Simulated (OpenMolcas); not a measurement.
**C: a chain of runs**

We compute a series of 9 runs (ROHF/def2-SVP, CASSCF(4,4)/def2-SVP, CASPT2(4,4)/def2-SVP, CASPT2[IPEA 0](4,4)/def2-SVP, SC-NEVPT2(4,4)/def2-SVP, PC-NEVPT2(4,4)/def2-SVP, MC-PDFT[tPBE](4,4)/def2-SVP, MC-PDFT[ftPBE](4,4)/def2-SVP, and more) of C. 

Program for the calculation: OpenMolcas 26.06.

86 further runs of the same task are left out: 86 set aside as unsound or not needed.

### Step 1. The energy at ROHF/def2-SVP (run 1)

Contents of step1.input:

```
>>> EXPORT MOLCAS_PRINT=2
&GATEWAY
BASLIB
$CurrDir
COORD
1
angstrom
C        0.000000       0.000000       0.000000
BASIS
def2-SVP
GROUP
NoSym
&SEWARD
&SCF
UHF
SPIN
3
PRORBITALS
1 1
&RASSCF
FILEORB
$Project.UnaOrb
SPIN
3
NACTEL
2 0 0
INACTIVE
2
RAS2
2
OUTORBITALS
Canonical
ORBLISTING
Nothing
```

The basis set def2-SVP is read from a file made from the Basis Set Exchange's data (not shown).

Launch:

```sh
$ export MOLCAS_MEM=1860
$ pymolcas step1.input > step1.log
```

Log:

```text
--- Start Module: gateway ---
[...]
--- Stop Module: gateway /rc=_RC_ALL_IS_WELL_ ---
[...]
      Basis functions           14
[...]
--- Start Module: scf ---
[...]
       Convergence after  19 Iterations
[...]
::    Total SCF energy                                -37.6452298613
[...]
      Total spin, S                                     1.0021931278
[...]
--- Stop Module: scf /rc=_RC_ALL_IS_WELL_ ---
--- Start Module: rasscf ---
[...]
      Number of active orbitals                  2
[...]
      Spin quantum number                      1.0
[...]
      Active orbitals                            2
[...]
      Number of CSFs                             1
[...]
      Number of root(s) required                 1
[...]
      Convergence after  7 iterations
[...]
      printout of CI-coefficients larger than  0.05 for root  1
      energy=     -37.641164
      conf/sym  11     Coeff  Weight
             1  uu   1.00000 1.00000
      Natural orbitals and occupation numbers for root  1
      sym 1:   1.000000   1.000000
      ************************************************************************************************************************
      *                                                    Final results                                                     *
[...]
::    RASSCF root number  1 Total energy:    -37.64116365
[...]
      Total electronic charge=    6.000000
      Total            charge=   -0.000000
[...]
      Dipole Moment (debye):
      Origin of the operator (angstrom)=    0.0000    0.0000    0.0000
                   X= -2.6388E-14               Y= -1.7548E-14               Z=  4.8226E-14           Total=  5.7707E-14
      Quadrupole Moment (debye*angstrom):
[...]
--- Stop Module: rasscf /rc=_RC_ALL_IS_WELL_ ---
[...]
```

Wall time 1.4 s (1 thread of Intel Xeon 6975P-C (Granite Rapids), shared host); peak memory 0.37 GiB.

### Step 2. The C atom: a single-point energy at CASSCF(4,4)/def2-SVP (run 2)

Contents of step2.input:

```
* C CASSCF
>>> EXPORT MOLCAS_PRINT=2
&GATEWAY
BasLib
$CurrDir
Coord
1
angstrom
C        0.000000       0.000000       0.000000
Basis
def2-SVP
Group
NoSym
&SEWARD
&RASSCF
FileOrb
$CurrDir/step1.RasOrb
Spin
3
Nactel
4 0 0
Inactive
1
Ras2
4
OrbListing
Nothing
OrbAppear
Compact
```

The basis set def2-SVP is read from a file made from the Basis Set Exchange's data (not shown).

Run the same way, it converges to -37.66003 Eh (log not shown).

Runs 3 to 8 aren't shown in full; the table further down has their settings and results.

### Step 3. The C atom: the energy at MRCI(4,4)/def2-SVP (run 9)

Contents of step9.input:

```
&GATEWAY
  BasLib
  $CurrDir
  Coord
  1
  angstrom
  C        0.000000       0.000000       0.000000
  Basis
  def2-SVP
  Group
  NoSym

&SEWARD

&RASSCF
  FileOrb
  $CurrDir/step2.RasOrb
  Spin
  3
  Nactel
  4 0 0
  Inactive
  1
  Ras2
  4
  OrbListing
  Nothing
  OrbAppear
  Compact

&MOTRA
  LumOrb
  Frozen
  1

&GUGA
  Electrons
  4
  Spin
  3
  Inactive
  0
  Active
  4
  CIAll
  1

&MRCI
  SDCI
```

The basis set def2-SVP is read from a file made from the Basis Set Exchange's data (not shown).

Launch:

```sh
$ export MOLCAS_MEM=1860
$ pymolcas step9.input > step9.log
```

Log:

```text
--- Start Module: gateway ---
[...]
--- Stop Module: gateway /rc=_RC_ALL_IS_WELL_ ---
[...]
      Basis functions           14
[...]
      Number of active orbitals                  4
[...]
      Spin quantum number                      1.0
[...]
      Active orbitals                            4
[...]
      Number of CSFs                            15
[...]
      Number of root(s) required                 1
[...]
      Convergence after  4 iterations
[...]
      printout of CI-coefficients larger than  0.05 for root  1
      energy=     -37.660035
      conf/sym  1111     Coeff  Weight
             1  2uu0  -0.98803 0.97621
            15  0uu2   0.15424 0.02379
      Natural orbitals and occupation numbers for root  1
      sym 1:   1.952419   1.000000   1.000000   0.047581
      ************************************************************************************************************************
      *                                                    Final results                                                     *
[...]
::    RASSCF root number  1 Total energy:    -37.66003454
[...]
      Dipole Moment (debye):
      Origin of the operator (angstrom)=    0.0000    0.0000    0.0000
                   X= -3.0289E-15               Y=  2.1001E-15               Z= -1.5038E-14           Total=  1.5483E-14
      Quadrupole Moment (debye*angstrom):
[...]
--- Start Module: guga ---
[...]
--- Start Module: mrci ---
[...]
       (But an ACPF correction will be computed)
       USE THE DEFAULT ACPF G-VALUE GFAC=  0.50000000000000000
[...]
                      CI ENERGY:   -37.71537334
[...]
                ACPF CORRECTION:    -0.00069641
[...]
      Total electronic charge=    6.000000
      Total            charge=   -0.000000
[...]
     ACPF CORRECTION:     -0.00069641
[...]
  CI State   1     Total energy:    -37.71537334     QDav:     -0.00141057     QACPF:     -0.00069641
[...]
```

It took 1.1 s on 1 thread of Intel Xeon 6975P-C (Granite Rapids), shared host; peak memory 0.37 GiB.

### Step 4. The series

```tsv
run	level	active rule	inactive	energy (Eh)	dipole moment (D) of the reference	wall time
1	ROHF/def2-SVP	–	–	-37.641164	0.00	1.4 s
2	CASSCF(4,4)/def2-SVP	full valence	1	-37.660035	0.00	1 s
3	CASPT2(4,4)/def2-SVP	full valence	1	-37.704552	0.00	1.1 s
4	CASPT2[IPEA 0](4,4)/def2-SVP	full valence	1	-37.708875	0.00	1.1 s
5	SC-NEVPT2(4,4)/def2-SVP	full valence	1	-37.703074	0.00	1.1 s
6	PC-NEVPT2(4,4)/def2-SVP	full valence	1	-37.703142	0.00	1.1 s
7	MC-PDFT[tPBE](4,4)/def2-SVP	full valence	1	-37.751250	0.00	1.1 s
8	MC-PDFT[ftPBE](4,4)/def2-SVP	full valence	1	-37.762509	0.00	1.1 s
9	MRCI(4,4)/def2-SVP	full valence	1	-37.715373	0.00	1.1 s
```

### Step 5. What came out

| quantity | value |
| --- | --- |
| C atom, run 9: total energy | -37.71537 Eh |
| C atom, run 9: dipole moment (CASSCF density) | 0.00 D |

What this shows: Below the ROHF energy at the same shape and in the same basis (def2-SVP): CASSCF(4,4) -18.9 mEh; CASPT2(4,4) -63.4 mEh; CASPT2[IPEA 0](4,4) -67.7 mEh; SC-NEVPT2(4,4) -61.9 mEh; PC-NEVPT2(4,4) -62.0 mEh; MRCI(4,4) -74.2 mEh. Active-space methods hold only the correlation inside their space unless a perturbation or CI step follows. All runs together took 10 s, the longest 1.4 s.
